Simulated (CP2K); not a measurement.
# GePH4BrO (SMILES [OH][GeH]([PH2])[Br]): GFN2-xTB

Aim: the energy change on altering one bond length of GePH4BrO at GFN2-xTB, from 2 runs. 

The results are computed with CP2K 2026.2.

5 further runs of the same task are left out: 3 that didn't finish, 2 set aside as unsound or not needed.

### 1 The structure to begin with

GePH4BrO has 8 atoms, charge 0, and is taken as a singlet. SMILES: `[OH][GeH]([PH2])[Br]`. The shape comes from a force field and isn't a relaxed structure. This is one conformer, not always the lowest.

Bond lengths: O1–Ge2 1.768 Å, Ge2–P3 2.262 Å, Ge2–Br4 2.255 Å, O1–H5 1.047 Å, Ge2–H6 1.556 Å, P3–H7 1.503 Å, P3–H8 1.424 Å. Angles: O1–Ge2–P3 107.6°, O1–Ge2–Br4 110.7°, P3–Ge2–Br4 108.4°, O1–Ge2–H6 109.4°, P3–Ge2–H6 110.2°, Br4–Ge2–H6 110.6°, Ge2–O1–H5 103.4°, Ge2–P3–H7 94.5°, Ge2–P3–H8 95.2°, H7–P3–H8 92.2°.

### 2 Energy and forces at GFN2-xTB

job.inp reads:

```
&GLOBAL
  PROJECT job
  RUN_TYPE ENERGY_FORCE
  PRINT_LEVEL MEDIUM
&END GLOBAL

&FORCE_EVAL
  METHOD QUICKSTEP
  &DFT
    &QS
      METHOD XTB
      EPS_DEFAULT 1.0E-10
      &XTB
        GFN_TYPE TBLITE
        &TBLITE
          METHOD GFN2
        &END TBLITE
        CHECK_ATOMIC_CHARGES F
      &END XTB
    &END QS
    &POISSON
      PERIODIC NONE
      POISSON_SOLVER ANALYTIC
    &END POISSON
    &SCF
      SCF_GUESS ATOMIC
      EPS_SCF 1.0E-06
      MAX_SCF 150
      ADDED_MOS 8
      &DIAGONALIZATION
        ALGORITHM STANDARD
      &END DIAGONALIZATION
      &MIXING
        METHOD DIRECT_P_MIXING
        ALPHA 0.4
      &END MIXING
      &SMEAR ON
        METHOD FERMI_DIRAC
        ELECTRONIC_TEMPERATURE [K] 300
      &END SMEAR
    &END SCF
    &PRINT
      &MOMENTS
        PERIODIC F
        REFERENCE COM
        MAX_MOMENT 1
      &END MOMENTS
      &MO ON
        ENERGIES T
        OCCUPATION_NUMBERS T
        NDIGITS 6
        &EACH
          QS_SCF 0
        &END EACH
        ADD_LAST NUMERIC
      &END MO
      &HIRSHFELD OFF
      &END HIRSHFELD
    &END PRINT
  &END DFT
  &SUBSYS
    &CELL
      ABC 14.5 14.3 12.5
      PERIODIC NONE
    &END CELL
    &COORD
      O      7.596450     8.575600     4.990850
      Ge     6.980450     7.318500     6.070850
      P      8.468350     5.614600     6.054150
      Br     4.996650     6.538200     5.334650
      H      6.865650     9.323800     5.046750
      H      6.841650     7.895900     7.509150
      H      9.503350     6.354400     6.854350
      H      7.946550     4.976200     7.214950
    &END COORD
  &END SUBSYS
  &PRINT
    &FORCES ON
    &END FORCES
  &END PRINT
&END FORCE_EVAL
```

On the command line:

```bash
$ OMP_NUM_THREADS=1 cp2k.psmp -i job.inp > job.out 2>&1
```

The log of the run:

```text
CP2K| version string:                                       CP2K version 2026.2
[...]
 GLOBAL| Method name                                                        CP2K
[...]
 GLOBAL| Run type                                                   ENERGY_FORCE
[...]
                             - Atoms:                                          8
[...]
                             - Spherical basis functions:                     35
[...]
 Number of electrons:                                                         26
[...]
  *** SCF run converged in    21 steps ***
[...]
  Fermi energy:                                                -0.26936392082816
[...]
 TB_DIPOLE| Moment [Debye]          0.42462205       0.25840404       1.51181730
 TB_DIPOLE| Derivative [a.u.]       0.00000000       0.00000000       0.00000000
[...]
 ENERGY| Total FORCE_EVAL ( QS ) energy [hartree]            -14.701796908683553
 FORCES| Atomic forces [hartree/bohr]
 FORCES|   Atom     x               y               z               |f|
 FORCES|      1 -5.14656585E-02  3.82446111E-02  1.06362522E-02   6.49961086E-02
 FORCES|      2  1.92462121E-02  8.46824269E-05  1.32174157E-02   2.33478892E-02
 FORCES|      3  3.03127126E-02 -4.45712108E-03  1.72410547E-02   3.51565135E-02
 FORCES|      4 -1.32037934E-02  1.14917238E-04 -3.70263017E-03   1.37136004E-02
 FORCES|      5  4.32414893E-02 -3.32274957E-02 -1.01080506E-02   5.54622895E-02
 FORCES|      6 -7.41819955E-03  5.15710056E-03 -3.77012865E-03   9.78975183E-03
 FORCES|      7 -2.20489311E-02 -1.25702638E-02 -1.56857625E-02   2.98363878E-02
 FORCES|      8  1.33616852E-03  6.65356928E-03 -7.82815065E-03   1.03602738E-02
 FORCES| Sum     4.74880552E-17  6.41847686E-17 -3.98986399E-17
 FORCES| Total atomic force                                       8.92563800E-17
[...]
```

It took 0.3 s on 1 thread of Arm Neoverse V1, shared host.

### 3 The distorted shape, same level

calc.inp reads:

```
&GLOBAL
  PROJECT_NAME calc
  RUN_TYPE ENERGY_FORCE
  PRINT_LEVEL MEDIUM
&END GLOBAL

&FORCE_EVAL
  METHOD Quickstep
  &DFT
    &QS
      METHOD XTB
      EPS_DEFAULT 1.0E-10
      &XTB
        GFN_TYPE TBLITE
        &TBLITE
          METHOD GFN2
        &END TBLITE
        CHECK_ATOMIC_CHARGES F
      &END XTB
    &END QS
    &POISSON
      PERIODIC NONE
      POISSON_SOLVER ANALYTIC
    &END POISSON
    &SCF
      SCF_GUESS ATOMIC
      EPS_SCF 1.0E-06
      MAX_SCF 150
      ADDED_MOS 8
      &DIAGONALIZATION
        ALGORITHM STANDARD
      &END DIAGONALIZATION
      &MIXING
        METHOD DIRECT_P_MIXING
        ALPHA 0.4
      &END MIXING
      &SMEAR ON
        METHOD FERMI_DIRAC
        ELECTRONIC_TEMPERATURE [K] 300
      &END SMEAR
    &END SCF
    &PRINT
      &MOMENTS
        PERIODIC F
        REFERENCE COM
        MAX_MOMENT 1
      &END MOMENTS
      &MO ON
        ENERGIES T
        OCCUPATION_NUMBERS T
        NDIGITS 6
        &EACH
          QS_SCF 0
        &END EACH
        ADD_LAST NUMERIC
      &END MO
      &HIRSHFELD OFF
      &END HIRSHFELD
    &END PRINT
  &END DFT
  &SUBSYS
    &CELL
      ABC 14.7 14.3 12.5
      PERIODIC NONE
    &END CELL
    &COORD
      O      7.795633     8.575600     4.990850
      Ge     7.179633     7.318500     6.070850
      P      8.667533     5.614600     6.054150
      Br     4.997467     6.460176     5.261035
      H      7.064833     9.323800     5.046750
      H      7.040833     7.895900     7.509150
      H      9.702533     6.354400     6.854350
      H      8.145733     4.976200     7.214950
    &END COORD
  &END SUBSYS
  &PRINT
    &FORCES ON
    &END FORCES
  &END PRINT
&END FORCE_EVAL
```

On the command line:

```bash
$ OMP_NUM_THREADS=1 cp2k.psmp -i calc.inp -o calc.out
```

The log of the run:

```text
CP2K| version string:                                       CP2K version 2026.2
[...]
 GLOBAL| Method name                                                        CP2K
[...]
 GLOBAL| Run type                                                   ENERGY_FORCE
[...]
                             - Atoms:                                          8
[...]
                             - Spherical basis functions:                     35
[...]
 Number of electrons:                                                         26
[...]
  *** SCF run converged in    21 steps ***
[...]
  Fermi energy:                                                -0.28858104267726
[...]
 TB_DIPOLE| Moment [Debye]          1.70940450       0.48608400       1.93151731
 TB_DIPOLE| Derivative [a.u.]       0.00000000       0.00000000       0.00000000
[...]
 ENERGY| Total FORCE_EVAL ( QS ) energy [hartree]            -14.698280853765008
 FORCES| Atomic forces [hartree/bohr]
 FORCES|   Atom     x               y               z               |f|
 FORCES|      1 -5.20960761E-02  3.71314848E-02  1.13727373E-02   6.49775920E-02
 FORCES|      2 -9.61648064E-03 -9.51155790E-03  4.99980092E-04   1.35350070E-02
 FORCES|      3  2.93043633E-02 -7.28966801E-03  1.46533292E-02   3.35649374E-02
 FORCES|      4  1.85633481E-02  1.14988476E-02  7.93036731E-03   2.32317050E-02
 FORCES|      5  4.30083122E-02 -3.36627689E-02 -9.84054447E-03   5.54953443E-02
 FORCES|      6 -8.24709018E-03  6.13225288E-03 -2.49077041E-03   1.05746375E-02
 FORCES|      7 -2.20400168E-02 -1.09520915E-02 -1.46140526E-02   2.86230883E-02
 FORCES|      8  1.12364019E-03  6.65350100E-03 -7.51104643E-03   1.00969036E-02
 FORCES| Sum    -3.31765865E-17  5.46437895E-17 -3.12250226E-17
 FORCES| Total atomic force                                       7.11451450E-17
[...]
```

It took 0.3 s on 1 thread of Arm Neoverse V1, shared host.

### 4 What came out

At GFN2-xTB:

| quantity | value |
| --- | --- |
| first shape: total energy | -14.70180 Eh |
| first shape: dipole moment (from atomic charges alone) | 1.59 D |
| first shape: HOMO energy | -11.16 eV |
| first shape: LUMO energy | -6.43 eV |
| first shape: HOMO–LUMO gap | 4.72 eV |
| first shape: largest force on an atom | 3.342 eV/Å |
| distorted shape: total energy | -14.69828 Eh |
| distorted shape: dipole moment (from atomic charges alone) | 2.62 D |
| distorted shape: HOMO energy | -11.10 eV |
| distorted shape: LUMO energy | -6.96 eV |
| distorted shape: HOMO–LUMO gap | 4.14 eV |
| distorted shape: largest force on an atom | 3.341 eV/Å |
| energy change with the Ge2–Br4 bond stretched from 2.255 to 2.481 Å | 0.096 eV |

With the Ge2–Br4 bond stretched from 2.255 to 2.481 Å the energy rises by 0.10 eV (9.2 kJ/mol). The first shape isn't relaxed at this level, so the change isn't measured from a minimum. The largest force (first shape) is 3.34 eV/Å: the shape isn't a stationary point for this species at this level. The dipole (first shape) comes from point charges on the atoms alone, without atomic dipoles, so it is partial. The dipole (distorted shape) comes from point charges on the atoms alone, without atomic dipoles, so it is partial.
